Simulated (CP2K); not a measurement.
# InSiH5S2O (SMILES [SiH3][O][In]([SH])[SH]): GFN2-xTB

What is the energy change on altering one bond length of InSiH5S2O at GFN2-xTB? 

Program for the calculation: CP2K 2026.2.

1 further run of the same task is left out (set aside as unsound or not needed).

### 1 The structure to begin with

The species is InSiH5S2O (10 atoms), meant as a singlet with charge 0. SMILES: `[SiH3][O][In]([SH])[SH]`. The shape comes from GFN2-xTB, which is rough for such elements, and wasn't checked as a minimum. This is one conformer, not always the lowest.

Bond lengths: Si1–O2 1.611 Å, O2–In3 1.977 Å, In3–S4 2.424 Å, In3–S5 2.415 Å, Si1–H6 1.467 Å, Si1–H7 1.462 Å, Si1–H8 1.476 Å, S4–H9 1.330 Å, S5–H10 1.327 Å. Some angles: Si1–O2–In3 146.0°, O2–In3–S4 114.4°, O2–In3–S5 107.4°, S4–In3–S5 138.2°, O2–Si1–H6 108.5°, O2–Si1–H7 104.3°, O2–Si1–H8 110.3°, In3–S4–H9 90.7°, In3–S5–H10 89.1°, H6–Si1–H7 113.1°.

### 2 The energy at GFN2-xTB

molecule.inp

```
&GLOBAL
  PROJECT_NAME molecule
  RUN_TYPE ENERGY
  PRINT_LEVEL MEDIUM
&END GLOBAL

&FORCE_EVAL
  METHOD QUICKSTEP
  &DFT
    &QS
      METHOD XTB
      EPS_DEFAULT 1.0E-10
      &XTB
        GFN_TYPE TBLITE
        &TBLITE
          METHOD GFN2
        &END TBLITE
        CHECK_ATOMIC_CHARGES F
      &END XTB
    &END QS
    &POISSON
      PERIODIC NONE
      POISSON_SOLVER ANALYTIC
    &END POISSON
    &SCF
      SCF_GUESS ATOMIC
      EPS_SCF 1.0E-07
      MAX_SCF 150
      ADDED_MOS 4
      &DIAGONALIZATION
        ALGORITHM STANDARD
      &END DIAGONALIZATION
      &MIXING
        METHOD DIRECT_P_MIXING
        ALPHA 0.4
      &END MIXING
      &SMEAR ON
        METHOD FERMI_DIRAC
        ELECTRONIC_TEMPERATURE [K] 300
      &END SMEAR
    &END SCF
    &PRINT
      &MOMENTS
        PERIODIC F
        REFERENCE COM
        MAX_MOMENT 1
      &END MOMENTS
      &MO ON
        ENERGIES T
        OCCUPATION_NUMBERS T
        NDIGITS 6
        &EACH
          QS_SCF 0
        &END EACH
        ADD_LAST NUMERIC
      &END MO
      &HIRSHFELD OFF
      &END HIRSHFELD
    &END PRINT
  &END DFT
  &SUBSYS
    &CELL
      ABC 20.7 21.6 19.1
      PERIODIC NONE
    &END CELL
    &COORD
      Si     0.363070    -1.759560     0.384910
      O      0.430080    -0.306910    -0.308010
      In    -0.281270     1.537840    -0.319090
      S     -2.529930     1.747560     0.560690
      S      1.393910     2.952140    -1.330890
      H      1.225980    -1.749580     1.571020
      H      0.828660    -2.676230    -0.654390
      H     -1.021500    -2.070410     0.790180
      H     -2.577030     0.439690     0.794940
      H      2.168030     1.885470    -1.489360
    &END COORD
    &TOPOLOGY
      &CENTER_COORDINATES
      &END CENTER_COORDINATES
    &END TOPOLOGY
  &END SUBSYS
&END FORCE_EVAL
```

Started as:

```
$ OMP_NUM_THREADS=1 cp2k.psmp -i molecule.inp -o molecule.out
```

Log:

```text
CP2K| version string:                                       CP2K version 2026.2
 CP2K| Input file name                                              molecule.inp

 GLOBAL| Basis set file name                                           BASIS_SET
 GLOBAL| Potential file name                                           POTENTIAL
 GLOBAL| Coordinate file name                                      __STD_INPUT__
 GLOBAL| Method name                                                        CP2K
 GLOBAL| Project name                                                   molecule
 GLOBAL| Run type                                                         ENERGY
 GLOBAL| FFT library                                                       FFTW3
 GLOBAL| Diagonalization library                                       ScaLAPACK
 GLOBAL| Global print level                                               MEDIUM
 GLOBAL| Total number of message passing processes                             1
 GLOBAL| Number of threads for this process                                    1
 GLOBAL| CPU model name                                 Intel(R) Xeon(R) 6975P-C

 CELL| Volume [angstrom^3]:                                          8539.992000
 CELL| Vector a [angstrom]:      20.700     0.000     0.000   |a| =    20.700000
 CELL| Vector b [angstrom]:       0.000    21.600     0.000   |b| =    21.600000
 CELL| Vector c [angstrom]:       0.000     0.000    19.100   |c| =    19.100000
 CELL| Angle (b,c), alpha [degree]:                                    90.000000
 CELL| Angle (a,c), beta  [degree]:                                    90.000000
 CELL| Angle (a,b), gamma [degree]:                                    90.000000
 CELL| Numerically orthorhombic:                                             YES
 CELL| Periodicity                                                          NONE

 GENERATE|  Preliminary Number of Bonds generated:                             0
 GENERATE|  Achieved consistency in connectivity generation.

                  #####   #####        #     #   #     #       #
                 #     # #     #      #    ##### #     #   # #####  ####
                 #     # #           #       #   ###   #       #   #    #
                 #     #  #####     #        #   #  #  #   #   #   ######
                 #   # #       #   #         #   #   # #   #   #   #
                 #    #  #     #  #          #   #  #  # # #   #    #   #
                  #### #  #####  #           #   ###   ##  #   #     ###

                                   GFN2-xTB
                                 Version 0.0

 xTB| Parameter file                                             xTB1_parameters
 xTB| Basis expansion STO-NG                                                   6
 xTB| Basis expansion STO-NG for Hydrogen                                      4
 xTB| Repulsive pair potential accuracy                               0.1000E-09
 xTB| Repulsive enhancement factor                                      0.000000
 xTB| Halogen interaction potential                                            T
 xTB| Halogen interaction potential cutoff radius                         20.000
 xTB| Nonbonded interactions                                                   F
 xTB| vdW potential type:                                              DFTD3(BJ)
 xTB| D3 Dispersion: Parameter                                         dftd3.dat
 xTB| Huckel constants ks kp kd                        1.850     2.250     2.000
 xTB| Huckel constants ksp k2sh                                  2.080     2.850
 xTB| Mataga-Nishimoto exponent                                            2.000
 xTB| Repulsion potential exponent                                         1.500
 xTB| Coordination number scaling kcn(s) kcn(p) kc     0.006    -0.003    -0.005
 xTB| Electronegativity scaling                                           -0.007
 xTB| Halogen potential scaling kxr kx2                          1.300     0.440
 xTB| SCC mixer:                                                       AUTO
 xTB| tblite accuracy:                                                 1.000E+00
 xTB| tblite SCC mixer damping:                                            0.400
 xTB| tblite SCC mixer iterations:                                           250
 xTB| tblite SCC mixer memory:                                               250
 xTB| tblite SCC mixer solver:                                         GVD
 xTB| tblite SCC mixer omega0:                                         1.000E-02
 xTB| tblite SCC mixer min weight:                                     1.000E+00
 xTB| tblite SCC mixer max weight:                                     1.000E+05
 xTB| tblite SCC mixer weight factor:                                  1.000E-02

 ATOMIC KIND INFORMATION

  1. Atomic kind: Si                                    Number of atoms:       1

     Orbital Basis Set                                                 Si_STO-4G

       Number of orbital shell sets:                                           3
       Number of orbital shells:                                               3
       Number of primitive Cartesian functions:                               11
       Number of Cartesian basis functions:                                   10
       Number of spherical basis functions:                                    9
       Norm type:                                                              3

     AE Potential information for                                        Silicon
       Gaussian exponent of the core charge distribution:               1.623245
       Electronic configuration (s p d ...):                       2   2   0   0

[... 117 lines left out ...]
 POISSON| Solver                                                        ANALYTIC
 POISSON| Periodicity                                                       NONE

 Extrapolation method: initial_guess

 Number of electrons:                                                         30
 Number of occupied orbitals:                                                 15
 Number of molecular orbitals:                                                45

 Number of orbital functions:                                                 45
 Number of independent orbital functions:                                     45

 SCF WAVEFUNCTION OPTIMIZATION

  Step     Update method      Time    Convergence         Total energy    Change
  ------------------------------------------------------------------------------
     1 TBLite/Diag 0.40E+00    0.0     1.35821947       -14.1948415350 -1.42E+01
     2 TBLite/Diag 0.40E+00    0.0     1.19322930       -14.9506676859 -7.56E-01
     3 TBLite/Diag 0.40E+00    0.0     1.00615109       -16.1419481757 -1.19E+00
     4 TBLite/Diag 0.40E+00    0.0     0.09122137       -16.1708099152 -2.89E-02
     5 TBLite/Diag 0.40E+00    0.0     0.02833050       -16.1774608607 -6.65E-03
     6 TBLite/Diag 0.40E+00    0.0     0.01596741       -16.1787266465 -1.27E-03
     7 TBLite/Diag 0.40E+00    0.0     0.02115516       -16.1811003932 -2.37E-03
     8 TBLite/Diag 0.40E+00    0.0     0.04665633       -16.1826943165 -1.59E-03
     9 TBLite/Diag 0.40E+00    0.0     0.01545185       -16.1828981490 -2.04E-04
    10 TBLite/Diag 0.40E+00    0.0     0.00684921       -16.1829036198 -5.47E-06
    11 TBLite/Diag 0.40E+00    0.0     0.00492356       -16.1829090696 -5.45E-06
    12 TBLite/Diag 0.40E+00    0.0     0.00154275       -16.1829147302 -5.66E-06
    13 TBLite/Diag 0.40E+00    0.0     0.00097813       -16.1829154057 -6.75E-07
    14 TBLite/Diag 0.40E+00    0.0     0.00032888       -16.1829155547 -1.49E-07
    15 TBLite/Diag 0.40E+00    0.0     0.00006387       -16.1829155617 -7.03E-09
    16 TBLite/Diag 0.40E+00    0.0     0.00002992       -16.1829155623 -6.01E-10
    17 TBLite/Diag 0.40E+00    0.0     0.00001130       -16.1829155624 -8.85E-11
    18 TBLite/Diag 0.40E+00    0.0     0.00000113       -16.1829155624 -2.54E-12
    19 TBLite/Diag 0.40E+00    0.0     0.00000200       -16.1829155624 -4.97E-12
    20 TBLite/Diag 0.40E+00    0.0     0.00000026       -16.1829155624  7.11E-15
    21 TBLite/Diag 0.40E+00    0.0     0.00000016       -16.1829155624 -6.04E-14
    22 TBLite/Diag 0.40E+00    0.0     0.00000006       -16.1829155624 -2.13E-14

  *** SCF run converged in    22 steps ***

  Core Hamiltonian energy:                                    -16.31407924823772
  Repulsive potential energy:                                   0.07118484738924
  Electrostatic energy:                                         0.06794528438793
  Self-consistent dispersion energy:                           -0.00798831756410
  Non-self consistent dispersion energy:                        0.00002187162045
  Correction for halogen bonding:                               0.00000000000000
  Electronic entropic energy:                                  -0.00000000000000
  Fermi energy:                                                -0.36225931897595

  Total energy:                                               -16.18291556240419
  Total energy (extrapolated to T->0):                        -16.18291556240419

 MULLIKEN POPULATION ANALYSIS

  # Atom   Element   Kind        Atomic population                    Net charge
       1     Si         1                 3.487016                      0.512984
       2     O          2                 6.508396                     -0.508396
       3     In         3                 2.683590                      0.316410
[... 6 lines of this table left out ...]
      10     H          5                 0.792906                      0.207094
 # Total charge                          30.000000                     -0.000000

 TB_DIPOLE| Dipole type                                             non-periodic
 TB_DIPOLE| Ref. Point [Bohr]      19.52242930      22.37498428      17.51873256
 TB_DIPOLE| Moment [a.u.]          -0.05818569      -0.10987632       0.10636652
 TB_DIPOLE| Moment [Debye]         -0.14789327      -0.27927772       0.27035670
 TB_DIPOLE| Derivative [a.u.]       0.00000000       0.00000000       0.00000000

 MO| EIGENVALUES AND OCCUPATION NUMBERS
 MO|
 MO|  Index      Eigenvalue [a.u.]        Eigenvalue [eV]             Occupation
 MO|      1              -0.739829             -20.131776               2.000000
 MO|      2              -0.733871             -19.969639               2.000000
 MO|      3              -0.732242             -19.925326               2.000000
[... 41 lines of this table left out ...]
 MO|     45               1.340375              36.473450               0.000000
 MO| Sum:                                                              30.000000
 MO| E(Fermi):           -0.362259 a.u.         -9.857577 eV
 MO| Band gap:            0.078111 a.u.          2.125513 eV

 ENERGY| Total FORCE_EVAL ( QS ) energy [hartree]            -16.182915562404194

 MEMORY| Estimated peak process memory [MiB]                                 190

 -------------------------------------------------------------------------------
 ----                             MULTIGRID INFO                            ----
 -------------------------------------------------------------------------------
 total grid count     :          1980              cutoff [a.u.]            1.00

 -------------------------------------------------------------------------------
 -                                                                             -
 -                                T I M I N G                                  -
 -                                                                             -
 -------------------------------------------------------------------------------
 SUBROUTINE                       CALLS  ASD         SELF TIME        TOTAL TIME
                                MAXIMUM       AVERAGE  MAXIMUM  AVERAGE  MAXIMUM
 CP2K                                 1  1.0    0.003    0.003    0.049    0.049
 qs_energies                          1  2.0    0.000    0.000    0.042    0.042
 scf_env_do_scf                       1  3.0    0.000    0.000    0.037    0.037
 scf_env_do_scf_inner_loop           22  4.0    0.003    0.003    0.037    0.037
 qs_scf_new_mos                      22  5.0    0.000    0.000    0.027    0.027
 calculate_dm_sparse                 23  6.0    0.000    0.000    0.012    0.012
 cp_dbcsr_plus_fm_fm_t               23  7.0    0.000    0.000    0.012    0.012
 dbcsr_multiply_generic              23  8.0    0.001    0.001    0.009    0.009
 eigensolver                         23  6.0    0.000    0.000    0.007    0.007
 copy_dbcsr_to_fm                    45  6.4    0.000    0.000    0.006    0.006
 cp_fm_syevd                         23  7.0    0.000    0.000    0.006    0.006
 dbcsr_complete_redistribute         91  8.2    0.003    0.003    0.006    0.006
 qs_ks_update_qs_env                 22  5.0    0.000    0.000    0.005    0.005
 make_m2s                            46  9.0    0.000    0.000    0.005    0.005
 rebuild_ks_matrix                   22  6.0    0.000    0.000    0.005    0.005
 -------------------------------------------------------------------------------

 -------------------------------------------------------------------------------
```

Wall time 0.93 s (1 thread of Intel Xeon 6975P-C (Granite Rapids), shared host); peak memory 0.19 GiB.

[end of part 1 of 2]
